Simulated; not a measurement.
# Sn2C3: one candidate structure, part 2 of 3

Where does Sn2C3 go from the start given, A-type sesquioxide type (P-3m1, No. 164)?

DFT PBE, scalar-relativistic, plane waves, PAW. The steps go on from the part before.

### 3 Rough relaxation on the coarse mesh

input.yaml reads:

```yaml
crystal:
  lattice:
    - [3.7753125941, 0.0, 0.0]
    - [-1.8876562971, 3.2695166137, 0.0]
    - [0.0, 0.0, 5.8737731477]
  atoms:
    - { symbol: Sn, position: [0.3333333333, 0.6666666667, 0.245] }
    - { symbol: Sn, position: [0.6666666667, 0.3333333333, 0.755] }
    - { symbol: C, position: [0.0, 0.0, 0.0] }
    - { symbol: C, position: [0.3333333333, 0.6666666667, 0.645] }
    - { symbol: C, position: [0.6666666667, 0.3333333333, 0.355] }
basis:
  ecutwfc: 420
kpoints:
  mp_grid: { grid: [6, 6, 4] }
hamiltonian:
  xc: pbe
scf:
  occupations: { method: gaussian, width: 0.1 }
  lower_state_search: "off"
output:
  forces: true
  stress: true
  eigenvalues: true
relax:
  adjacent_minimum: "off"
  f_tol: 0.04
  max_steps: 70
  cell: { stress_tol: 0.4 }
```

Command:

```sh
$ dft run input.yaml --threads 1 --pin off --max-ram 2560MiB --backend cpu --events-out ev --progress --plain --runs-dir out
```

The program printed:

```text
Warning: RAYON_NUM_THREADS=1 ignored (pool sized by the plan → 1); use --threads N
Engine: dft, x86_64-unknown-linux-gnu
Pseudopotentials: kind: paw
Pseudopotential: Sn, paw, valence charge 14, recommended cutoff 420 eV (normal), Sn.paw
Pseudopotential: C, paw, valence charge 4, recommended cutoff 420 eV (normal), C.paw
Functional definition: PBE
  parameter kappa = 0.804
  parameter beta = 0.06672455060314922
  exchange = pbe_x(kappa = kappa, mu = beta*pi^2/3)
  correlation = pbe_c(beta = beta)
Crystal: 5 atoms, lattice volume = 72.503 Å³
Basis set: ecut = 420 eV, 1423 PW (Γ), exchange–correlation on 54×54×80 points (8 copies of the dense FFT grid, shifted against one another)
Bands: 25, of which v1, the nominal top of the filled ones, is band 20 counted from 1 (19 counted from 0)
Symmetry: 12 space group operations
Space group: P-3m1 (ITA 164), of the structure as read, at distance tolerance 4.2e-5 Å
k-points: 24 of 144
Non-local potential: Sn, projectors of the file, l = 0: 2, l = 1: 2, l = 2: 2, l = 3: 2
Non-local potential: C, projectors of the file, l = 0: 2, l = 1: 2, l = 2: 1
PAW form: soft (Blöchl's): semilocal exchange-correlation on the pseudo side does not see the compensation charge
PAW one-centre angular grid: Sn, 590 points (default); XC on 64 Gauss nodes
PAW one-centre angular grid: C, 110 points (default); XC on 64 Gauss nodes
Initial density: superposition of atomic densities (neutral atoms: chi_scale 0, normalization atom), corrected by the library's trained network
Initial wavefunctions: pseudopotential atomic-orbital guess
Functional: x = pbe(κ = 0.804, μ = 0.2195149727645171), c = pbe(β = 0.06672455060314922)
SCF iter   1: F=—  HF=-12790.636170 eV  |F-HF|=—  |Δ(HF+E_count)|=         —  Δρ=2.32e-3  dr2=6.17e-3  ethr=1.77e-3  ⟨swp⟩=5.9  Hψ=2785  notcnv=0
preconditioner: auto → Kerker (q_TF=auto, 2.471 Å⁻¹)  [metal: Δε(μ)=0.041 eV  Ē_g=15.914 eV  σ=0.100 eV  W_gap=0.22  n_scr=22 (ndim 8)  ℏωp=27.6 eV  f_vac=0.008  D(μ)=3.03/eV (n_scr^D=22)]
SCF iter   2: F=—  HF=-12790.635118 eV  |F-HF|=—  |Δ(HF+E_count)|=   1.05e-3  Δρ=1.37e-3  dr2=2.10e-3  ethr=1.54e-5  ⟨swp⟩=2.2  Hψ=1253  notcnv=0
SCF iter   3: F=—  HF=-12790.635269 eV  |F-HF|=—  |Δ(HF+E_count)|=   1.51e-4  Δρ=5.11e-4  dr2=4.06e-4  ethr=5.25e-6  ⟨swp⟩=2.0  Hψ=1076  notcnv=0
SCF iter   4: F=—  HF=-12790.635184 eV  |F-HF|=—  |Δ(HF+E_count)|=   8.46e-5  Δρ=2.45e-4  dr2=8.13e-5  ethr=1.02e-6  ⟨swp⟩=2.1  Hψ=1075  notcnv=0
SCF iter   5: F=—  HF=-12790.635202 eV  |F-HF|=—  |Δ(HF+E_count)|=   1.82e-5  Δρ=1.09e-4  dr2=9.08e-6  ethr=2.03e-7  ⟨swp⟩=2.0  Hψ=1074  notcnv=0
SCF iter   6: F=—  HF=-12790.635202 eV  |F-HF|=—  |Δ(HF+E_count)|=   6.69e-7  Δρ=3.27e-5  dr2=9.86e-7  ethr=2.27e-8  ⟨swp⟩=2.0  Hψ=1037  notcnv=0
SCF iter   7: F=-12790.635202 eV  HF=-12790.635202 eV  |F-HF|=1.61e-8  |Δ(HF+E_count)|=   3.08e-7  Δρ=4.54e-6  dr2=1.80e-8  ethr=2.50e-10  ⟨swp⟩=5.4  Hψ=2801  notcnv=0
SCF 1 converged in 7 iterations: F = -12790.635202 eV  dr2 = 1.80e-8
relax step   1: F+E_penalty+E_count = -12790.63520195 eV  Δ(F+E_penalty+E_count) = +0.000e0 eV  max|allowed force component| = 4.293e-1 eV/Å  Δτ_max = 0.0000 Å  P = -2.025 GPa  Ω = 72.503 Å³  (7 SCF iters, dr2 threshold 1.00e-7 eV, accepted)
Crystal: 5 atoms, lattice volume = 71.569 Å³
Basis set: ecut = 420 eV, 1377 PW (Γ), exchange–correlation on 54×54×80 points (8 copies of the dense FFT grid, shifted against one another)
Initial density: handed on by an earlier stage of this run
Initial wavefunctions: those handed on with the density
iter 1 solved again at ethr=1.03e-4 eV; its pass at ethr=3.10e-3 eV (dr2=4.13e-2 eV) is discarded
SCF iter   1: F=—  HF=-12790.793328 eV  |F-HF|=—  |Δ(HF+E_count)|=         —  Δρ=9.18e-3  dr2=4.19e-2  ethr=1.03e-4  ⟨swp⟩=1.9  Hψ=3698  notcnv=0
preconditioner: auto → Kerker (q_TF=auto, 2.476 Å⁻¹)  [metal: Δε(μ)=0.082 eV  Ē_g=16.007 eV  σ=0.100 eV  W_gap=0.38  n_scr=22 (ndim 8)  ℏωp=27.8 eV  f_vac=0.005  D(μ)=2.03/eV (n_scr^D=22)]
SCF iter   2: F=—  HF=-12790.785999 eV  |F-HF|=—  |Δ(HF+E_count)|=   7.33e-3  Δρ=5.02e-3  dr2=1.29e-2  ethr=1.03e-4  ⟨swp⟩=1.0  Hψ=600  notcnv=0
SCF iter   3: F=—  HF=-12790.783209 eV  |F-HF|=—  |Δ(HF+E_count)|=   2.79e-3  Δρ=6.13e-4  dr2=1.59e-4  ethr=3.22e-5  ⟨swp⟩=2.0  Hψ=766  notcnv=0
SCF iter   4: F=—  HF=-12790.783308 eV  |F-HF|=—  |Δ(HF+E_count)|=   9.88e-5  Δρ=1.01e-4  dr2=1.04e-5  ethr=3.99e-7  ⟨swp⟩=2.0  Hψ=828  notcnv=0
SCF iter   5: F=—  HF=-12790.783313 eV  |F-HF|=—  |Δ(HF+E_count)|=   4.42e-6  Δρ=3.64e-5  dr2=1.78e-6  ethr=2.60e-8  ⟨swp⟩=2.0  Hψ=1009  notcnv=0
SCF iter   6: F=-12790.783313 eV  HF=-12790.783313 eV  |F-HF|=8.52e-8  |Δ(HF+E_count)|=   7.11e-7  Δρ=1.29e-5  dr2=3.38e-7  ethr=1.25e-9  ⟨swp⟩=6.9  Hψ=2915  notcnv=0
SCF 2 converged in 6 iterations: F = -12790.783313 eV  dr2 = 3.38e-7
relax step   2: F+E_penalty+E_count = -12790.78331316 eV  Δ(F+E_penalty+E_count) = -1.481e-1 eV  max|allowed force component| = 6.090e-1 eV/Å  Δτ_max = 0.0317 Å  P = -0.506 GPa  Ω = 71.569 Å³  energy of the carried Pulay correction = +1.623e-3 eV  (6 SCF iters, dr2 threshold 5.00e-7 eV, accepted)
Crystal: 5 atoms, lattice volume = 68.222 Å³
Basis set: ecut = 420 eV, 1323 PW (Γ), exchange–correlation on 54×54×80 points (8 copies of the dense FFT grid, shifted against one another)
iter 1 solved again at ethr=1.92e-3 eV; its pass at ethr=3.10e-3 eV (dr2=7.69e-1 eV) is discarded
SCF iter   1: F=—  HF=-12790.851532 eV  |F-HF|=—  |Δ(HF+E_count)|=         —  Δρ=2.84e-2  dr2=7.68e-1  ethr=1.92e-3  ⟨swp⟩=1.0  Hψ=3927  notcnv=0
preconditioner: auto → LDOS  [metal: Δε(μ)=0.071 eV  Ē_g=16.354 eV  σ=0.100 eV  W_gap=0.37  n_scr=22 (ndim 8)  ℏωp=28.4 eV  f_vac=0.011  D(μ)=1.82/eV (n_scr^D=10)  β→1.0]
SCF iter   2: F=—  HF=-12790.768797 eV  |F-HF|=—  |Δ(HF+E_count)|=   8.27e-2  Δρ=1.52e-2  dr2=1.95e-1  ethr=1.92e-3  ⟨swp⟩=3.2  Hψ=1200  notcnv=0
preconditioner: auto → Kerker (q_TF=auto, 2.496 Å⁻¹)  [metal: Δε(μ)=0.032 eV  Ē_g=16.394 eV  σ=0.100 eV  W_gap=0.18  n_scr=22 (ndim 8)  ℏωp=28.4 eV  f_vac=0.008  D(μ)=3.20/eV (n_scr^D=34)  β→0.5]
SCF iter   3: F=—  HF=-12790.728273 eV  |F-HF|=—  |Δ(HF+E_count)|=   4.05e-2  Δρ=3.27e-3  dr2=1.14e-2  ethr=4.88e-4  ⟨swp⟩=2.5  Hψ=1073  notcnv=0  defer=4
SCF iter   4: F=—  HF=-12790.728038 eV  |F-HF|=—  |Δ(HF+E_count)|=   2.36e-4  Δρ=1.47e-3  dr2=1.72e-3  ethr=2.86e-5  ⟨swp⟩=1.0  Hψ=619  notcnv=0  defer=4
SCF iter   5: F=—  HF=-12790.728199 eV  |F-HF|=—  |Δ(HF+E_count)|=   1.61e-4  Δρ=2.33e-4  dr2=7.08e-5  ethr=4.31e-6  ⟨swp⟩=2.4  Hψ=808  notcnv=0  defer=4
SCF iter   6: F=—  HF=-12790.728191 eV  |F-HF|=—  |Δ(HF+E_count)|=   8.25e-6  Δρ=9.30e-5  dr2=1.47e-5  ethr=1.77e-7  ⟨swp⟩=2.9  Hψ=1114  notcnv=0  defer=4
SCF iter   7: F=—  HF=-12790.728194 eV  |F-HF|=—  |Δ(HF+E_count)|=   3.85e-6  Δρ=3.69e-5  dr2=1.88e-6  ethr=3.68e-8  ⟨swp⟩=2.9  Hψ=1077  notcnv=0  defer=4
SCF iter   8: F=-12790.728196 eV  HF=-12790.728195 eV  |F-HF|=6.12e-8  |Δ(HF+E_count)|=   1.03e-6  Δρ=1.15e-5  dr2=1.52e-7  ethr=1.25e-9  ⟨swp⟩=7.0  Hψ=2564  notcnv=0
SCF 3 converged in 8 iterations: F = -12790.728196 eV  dr2 = 1.52e-7
relax step   3: F+E_penalty+E_count = -12790.72819554 eV  Δ(F+E_penalty+E_count) = +5.512e-2 eV  max|allowed force component| = 4.587e-1 eV/Å  Δτ_max = 0.1374 Å  P = +7.141 GPa  Ω = 68.222 Å³  energy of the carried Pulay correction = +7.614e-3 eV  (8 SCF iters, dr2 threshold 5.00e-7 eV, rejected (line search))
Crystal: 5 atoms, lattice volume = 71.807 Å³
iter 1 solved again at ethr=8.05e-4 eV; its pass at ethr=3.10e-3 eV (dr2=3.22e-1 eV) is discarded
SCF iter   1: F=—  HF=-12790.930847 eV  |F-HF|=—  |Δ(HF+E_count)|=         —  Δρ=1.77e-2  dr2=3.26e-1  ethr=8.05e-4  ⟨swp⟩=1.0  Hψ=4190  notcnv=0
preconditioner: auto → Kerker (q_TF=auto, 2.475 Å⁻¹)  [metal: Δε(μ)=0.011 eV  Ē_g=16.116 eV  σ=0.100 eV  W_gap=0.06  n_scr=22 (ndim 8)  ℏωp=27.7 eV  f_vac=0.008  D(μ)=2.18/eV (n_scr^D=22)]
SCF iter   2: F=—  HF=-12790.889658 eV  |F-HF|=—  |Δ(HF+E_count)|=   4.12e-2  Δρ=8.75e-3  dr2=8.25e-2  ethr=8.05e-4  ⟨swp⟩=1.7  Hψ=625  notcnv=0
SCF iter   3: F=—  HF=-12790.877858 eV  |F-HF|=—  |Δ(HF+E_count)|=   1.18e-2  Δρ=1.23e-3  dr2=6.11e-4  ethr=2.06e-4  ⟨swp⟩=2.4  Hψ=834  notcnv=0
SCF iter   4: F=—  HF=-12790.878205 eV  |F-HF|=—  |Δ(HF+E_count)|=   3.46e-4  Δρ=2.80e-4  dr2=7.00e-5  ethr=1.53e-6  ⟨swp⟩=2.5  Hψ=948  notcnv=0
SCF iter   5: F=—  HF=-12790.878146 eV  |F-HF|=—  |Δ(HF+E_count)|=   5.89e-5  Δρ=8.18e-5  dr2=5.07e-6  ethr=1.75e-7  ⟨swp⟩=2.0  Hψ=1046  notcnv=0
SCF iter   6: F=—  HF=-12790.878143 eV  |F-HF|=—  |Δ(HF+E_count)|=   2.82e-6  Δρ=2.24e-5  dr2=9.30e-7  ethr=1.27e-8  ⟨swp⟩=2.0  Hψ=1050  notcnv=0
SCF iter   7: F=—  HF=-12790.878142 eV  |F-HF|=—  |Δ(HF+E_count)|=   7.46e-7  Δρ=5.95e-6  dr2=8.50e-8  ethr=2.32e-9  ⟨swp⟩=2.2  Hψ=1079  notcnv=0
SCF iter   8: F=—  HF=-12790.878142 eV  |F-HF|=—  |Δ(HF+E_count)|=   2.99e-9  Δρ=2.35e-6  dr2=1.19e-8  ethr=2.12e-10  ⟨swp⟩=2.1  Hψ=834  notcnv=0
SCF iter   9: F=-12790.878142 eV  HF=-12790.878142 eV  |F-HF|=1.40e-10  |Δ(HF+E_count)|=  9.35e-10  Δρ=7.27e-7  dr2=8.24e-10  ethr=8.00e-12  ⟨swp⟩=5.2  Hψ=2124  notcnv=0
SCF 4 converged in 9 iterations: F = -12790.878142 eV  dr2 = 8.24e-10
relax step   4: F+E_penalty+E_count = -12790.87814223 eV  Δ(F+E_penalty+E_count) = -9.483e-2 eV  max|allowed force component| = 1.028e-1 eV/Å  Δτ_max = 0.0561 Å  P = -1.154 GPa  Ω = 71.807 Å³  energy of the carried Pulay correction = +1.207e-3 eV  (9 SCF iters, accepted)
Crystal: 5 atoms, lattice volume = 71.247 Å³
Basis set: ecut = 420 eV, 1365 PW (Γ), exchange–correlation on 54×54×80 points (8 copies of the dense FFT grid, shifted against one another)
iter 1 solved again at ethr=6.01e-6 eV; its pass at ethr=3.10e-3 eV (dr2=2.40e-3 eV) is discarded
SCF iter   1: F=—  HF=-12790.884680 eV  |F-HF|=—  |Δ(HF+E_count)|=         —  Δρ=2.08e-3  dr2=2.79e-3  ethr=6.01e-6  ⟨swp⟩=1.9  Hψ=3517  notcnv=0
preconditioner: auto → Kerker (q_TF=auto, 2.478 Å⁻¹)  [metal: Δε(μ)=0.068 eV  Ē_g=16.090 eV  σ=0.100 eV  W_gap=0.37  n_scr=22 (ndim 8)  ℏωp=27.8 eV  f_vac=0.008  D(μ)=1.77/eV (n_scr^D=10)]
SCF iter   2: F=—  HF=-12790.884067 eV  |F-HF|=—  |Δ(HF+E_count)|=   6.13e-4  Δρ=1.11e-3  dr2=8.37e-4  ethr=6.01e-6  ⟨swp⟩=1.2  Hψ=637  notcnv=0
SCF iter   3: F=—  HF=-12790.883849 eV  |F-HF|=—  |Δ(HF+E_count)|=   2.18e-4  Δρ=1.66e-4  dr2=1.21e-5  ethr=2.09e-6  ⟨swp⟩=2.0  Hψ=829  notcnv=0
SCF iter   4: F=—  HF=-12790.883771 eV  |F-HF|=—  |Δ(HF+E_count)|=   7.79e-5  Δρ=3.80e-5  dr2=1.19e-6  ethr=3.02e-8  ⟨swp⟩=2.0  Hψ=843  notcnv=0
iter 5 did not close the SCF: its close was put off for the readings that it lacked (scf_convergence_deferred on its scf_iter line)
SCF iter   5: F=-12790.883771 eV  HF=-12790.883771 eV  |F-HF|=2.11e-8  |Δ(HF+E_count)|=   9.69e-8  Δρ=7.27e-6  dr2=4.21e-8  ethr=2.97e-9  ⟨swp⟩=2.0  Hψ=850  notcnv=0
SCF iter   6: F=-12790.883771 eV  HF=-12790.883771 eV  |F-HF|=1.50e-9  |Δ(HF+E_count)|=   3.14e-8  Δρ=2.52e-6  dr2=5.53e-9  ethr=1.05e-10  ⟨swp⟩=1.8  Hψ=1967  notcnv=0
SCF 5 converged in 6 iterations: F = -12790.883771 eV  dr2 = 5.53e-9
relax step   5: F+E_penalty+E_count = -12790.88377088 eV  Δ(F+E_penalty+E_count) = -5.629e-3 eV  max|allowed force component| = 2.715e-2 eV/Å  Δτ_max = 0.0046 Å  P = +0.070 GPa  Ω = 71.247 Å³  energy of the carried Pulay correction = +2.187e-3 eV  (6 SCF iters, dr2 threshold 5.00e-7 eV, accepted)
Basis set: ecut = 420 eV, 1365 PW (Γ), exchange–correlation on 50×50×90 points (8 copies of the dense FFT grid, shifted against one another)
Initial wavefunctions: pseudopotential atomic-orbital guess (no wavefunctions were taken with the density)
iter 1 solved again at ethr=3.80e-7 eV; its pass at ethr=3.10e-3 eV (dr2=1.52e-4 eV) is discarded
SCF iter   1: F=—  HF=-12790.886811 eV  |F-HF|=—  |Δ(HF+E_count)|=         —  Δρ=2.85e-4  dr2=5.70e-6  ethr=3.80e-7  ⟨swp⟩=2.7  Hψ=4155  notcnv=0
preconditioner: auto → Kerker (q_TF=auto, 2.478 Å⁻¹)  [metal: Δε(μ)=0.066 eV  Ē_g=16.098 eV  σ=0.100 eV  W_gap=0.36  n_scr=22 (ndim 8)  ℏωp=27.8 eV  f_vac=0.008  D(μ)=1.78/eV (n_scr^D=10)]
SCF iter   2: F=—  HF=-12790.886858 eV  |F-HF|=—  |Δ(HF+E_count)|=   4.75e-5  Δρ=1.55e-4  dr2=1.79e-6  ethr=1.43e-8  ⟨swp⟩=2.0  Hψ=841  notcnv=0
SCF iter   3: F=—  HF=-12790.886877 eV  |F-HF|=—  |Δ(HF+E_count)|=   1.89e-5  Δρ=6.81e-6  dr2=2.23e-8  ethr=4.48e-9  ⟨swp⟩=2.0  Hψ=846  notcnv=0
SCF iter   4: F=—  HF=-12790.886877 eV  |F-HF|=—  |Δ(HF+E_count)|=  6.68e-10  Δρ=2.89e-6  dr2=4.34e-9  ethr=5.56e-11  ⟨swp⟩=2.5  Hψ=842  notcnv=0
iter 5 did not close the SCF: its close was put off for the readings that it lacked (scf_convergence_deferred on its scf_iter line)
SCF iter   5: F=-12790.886877 eV  HF=-12790.886877 eV  |F-HF|=4.00e-11  |Δ(HF+E_count)|=  1.60e-10  Δρ=4.60e-7  dr2=1.93e-10  ethr=1.08e-11  ⟨swp⟩=2.0  Hψ=841  notcnv=0
SCF iter   6: F=-12790.886877 eV  HF=-12790.886877 eV  |F-HF|=7.28e-12  |Δ(HF+E_count)|=  2.18e-11  Δρ=9.83e-8  dr2=9.52e-12  ethr=1.00e-12  ⟨swp⟩=2.2  Hψ=1778  notcnv=0
SCF 6 converged in 6 iterations: F = -12790.886877 eV  dr2 = 9.52e-12
relax step   6: F+E_penalty+E_count = -12790.88687691 eV  Δ(F+E_penalty+E_count) = -3.106e-3 eV  max|allowed force component| = 3.032e-2 eV/Å  Δτ_max = 0.0000 Å  P = +0.094 GPa  Ω = 71.247 Å³  stress off target by 1.05e-1 GPa  SCF on the basis re-selected at this cell (its energy is not comparable with the rows above)  (6 SCF iters)
basis re-selected at this cell: Δ(F+E_penalty+E_count) = -3.106e-3 eV, ΔP = +0.025 GPa vs the last step (what re-selecting the basis moved, of the pressure what is left beyond the Pulay correction that the steps carried, after the strain that the cell walked since its last selection, with what the two solves' SCF thresholds leave and, on support functions, any second-order correction that the steps lacked; it is no measure of the basis error at this ecutwfc). The dense FFT grid was sized anew with the basis: this SCF ran on 25×25×45 points, the steps before it on 27×27×40, so part of this shift can come from that change (see relax.cell in the input reference). This SCF's stress stands 1.05e-1 GPa from its target on what of the cell is left free (relax.cell.stress_tol is 4.00e-1 GPa) and its largest allowed force component is 3.03e-2 eV/Å (relax.f_tol is 4.00e-2 eV/Å): within both
SCF converged after 6 iterations
Free energy (F): -12790.886877 eV
Harris-Foulkes:  -12790.886877 eV  (|F-HF|=7.28e-12)
Internal energy: -12790.877965 eV  (E = F + TS)
E sigma→0 (E₀):  -12790.882421 eV
Entropy (-TS):   -0.008912 eV (-1.782 meV/atom)
Fermi energy:    10.814458 eV
--- Per-component energies (eV) ---
  E_band       = -101.845680
  E_kinetic    = 621.034825
  E_local      = -1814.456925  (includes V_loc(G=0)·N_el)
  E_nonlocal   = 21.923216
  E_hartree    = 1087.064946
  E_xc         = -901.457291
  E_vxc        = -361.451402  (∫ρ·V_xc dr)
  E_paw        = -8577.778531  (= ΣΔE_a)
  E_vpaw       = -743.025273  (= ΣTr[D̂ρ^β])
  E_aug_tail   = 0.000011  (compensation charges beyond the density's cutoff)
  E_ewald      = -3227.208217
  E_smearing   = -0.008912  (= −TS)
  E_closure    = 0.000000  (closes the sum)
  Σ components = -12790.886877   (vs F -12790.886877, Δ=0.00e0)
--- Forces (eV/Å), atoms counted from 1 ---
  atom   1  Sn     0.00000000     0.00000000     0.00486294
  atom   2  Sn    -0.00000000    -0.00000000    -0.00486294
  atom   3  C      0.00000000     0.00000000     0.00000000
  atom   4  C      0.00000000     0.00000000     0.03032260
  atom   5  C     -0.00000000    -0.00000000    -0.03032260
  max |Σ_I F_I| component: 1.85e-17 eV/Å
--- Stress (GPa, compression-positive) ---
        0.104747       0.000000       0.000000
       -0.000000       0.104747      -0.000000
        0.000000      -0.000000       0.072976
  P = ⅓ Tr σ = 0.0942 GPa (0.942 kbar)
--- Band table (eV; the first three rows and the last of 24) ---
  k-point 0: bands = ["-10.4451", "-10.4345", "-10.3945", "-10.3945", "-10.3890", "-10.3890", "-10.3243", "-10.3243", "-10.2912", "-10.2912", "-3.3530", "-0.6997", "0.4282", "7.3796", "8.3787", "9.3665", "9.3665", "10.3841", "10.3841", "10.6023", "10.6023", "11.8443", "12.9878", "14.3214", "15.5580"]
  k-point 1: bands = ["-10.4433", "-10.4356", "-10.4029", "-10.4029", "-10.3802", "-10.3802", "-10.3241", "-10.3241", "-10.2917", "-10.2917", "-3.1482", "-1.5744", "1.4167", "6.5468", "9.0792", "9.4021", "9.4021", "10.4058", "10.4058", "10.5468", "10.5468", "11.1450", "13.3955", "14.3043", "15.2989"]
  k-point 2: bands = ["-10.4405", "-10.4378", "-10.4071", "-10.4071", "-10.3758", "-10.3758", "-10.3237", "-10.3237", "-10.2924", "-10.2924", "-2.5910", "-2.4866", "2.1906", "5.8466", "9.4405", "9.4405", "9.7584", "10.4456", "10.4456", "10.4494", "10.4710", "10.4710", "13.3355", "14.7644", "14.9629"]
  k-point 23: bands = ["-10.4386", "-10.4386", "-10.4121", "-10.3708", "-10.3542", "-10.3542", "-10.2994", "-10.2994", "-10.2874", "-10.2803", "0.6961", "0.6961", "1.1611", "3.1601", "3.1601", "5.2643", "8.6077", "8.6077", "8.6974", "9.8448", "9.8448", "10.6961", "14.9745", "14.9745", "18.4024"]
--- Relaxed structure (5 steps of the walk, 4 accepted, 1 SCFs on fresh bases) ---
  F+E_penalty+E_count = -12790.88687691 eV   max|allowed force component| = 3.032e-2 eV/Å   (the final SCF, on the basis selected at the relaxed cell)
  cell:  # Å, volume = 71.2468 Å³
    - [3.6036433100789615, 2.755482581986449e-11, 2.3096490286116734e-18]
    - [-1.8018216550633441, 3.120846652692446, -4.619298057223346e-18]
    - [3.593438717177692e-18, -6.224018431926995e-18, 6.33506357946342]
  atoms:
    - { symbol: Sn, position: [0.33333333333333337, 0.6666666666666667, 0.23571707482719825] }
    - { symbol: Sn, position: [0.6666666666666667, 0.33333333333333337, 0.7642829251728017] }
    - { symbol: C, position: [-2.7067677918070963e-34, -3.789596681330914e-34, 0.0] }
    - { symbol: C, position: [0.33333333333333337, 0.6666666666666667, 0.6499331090863409] }
    - { symbol: C, position: [0.6666666666666667, 0.33333333333333337, 0.3500668909136591] }
```

It took 17 s on 1 thread of Intel Xeon at 2.70GHz, shared host; peak memory 0.39 GiB.

The steps of the relaxation:

| step | energy from step 1 (eV/cell) | largest force component (eV/Å) | pressure (GPa) | volume (Å³) |
| --- | --- | --- | --- | --- |
| 1 | 0.0000 | 0.4294 | -2.03 | 72.50 |
| 2 | -0.1481 | 0.6090 | -0.51 | 71.57 |
| 3 | -0.0930 | 0.4587 | 7.14 | 68.22 |
| 4 | -0.2429 | 0.1028 | -1.15 | 71.81 |
| 5 | -0.2486 | 0.0271 | 0.07 | 71.25 |
| 6 | -0.2517 | 0.0303 | 0.09 | 71.25 |

Step 1 is the start. Step 6 repeats the geometry before it on a plane-wave basis chosen anew for that cell, so its energy need not be comparable with the rows above. Step 3 was tried and not accepted.

|  | before | after | change |
| --- | --- | --- | --- |
| a (Å) | 3.775 | 3.604 | -4.5 % |
| b (Å) | 3.775 | 3.604 | -4.5 % |
| c (Å) | 5.874 | 6.335 | +7.9 % |
| volume (Å³/atom) | 14.50 | 14.25 | -1.7 % |
| shortest distance (Å) | 2.273 | 2.203 | -3.1 % |
| space group (0.01 Å) | P-3m1 | P-3m1 | same |

The run keeps the 12 symmetry operations of the start, so it could not have lowered the symmetry.

[end of part 2 of 3]
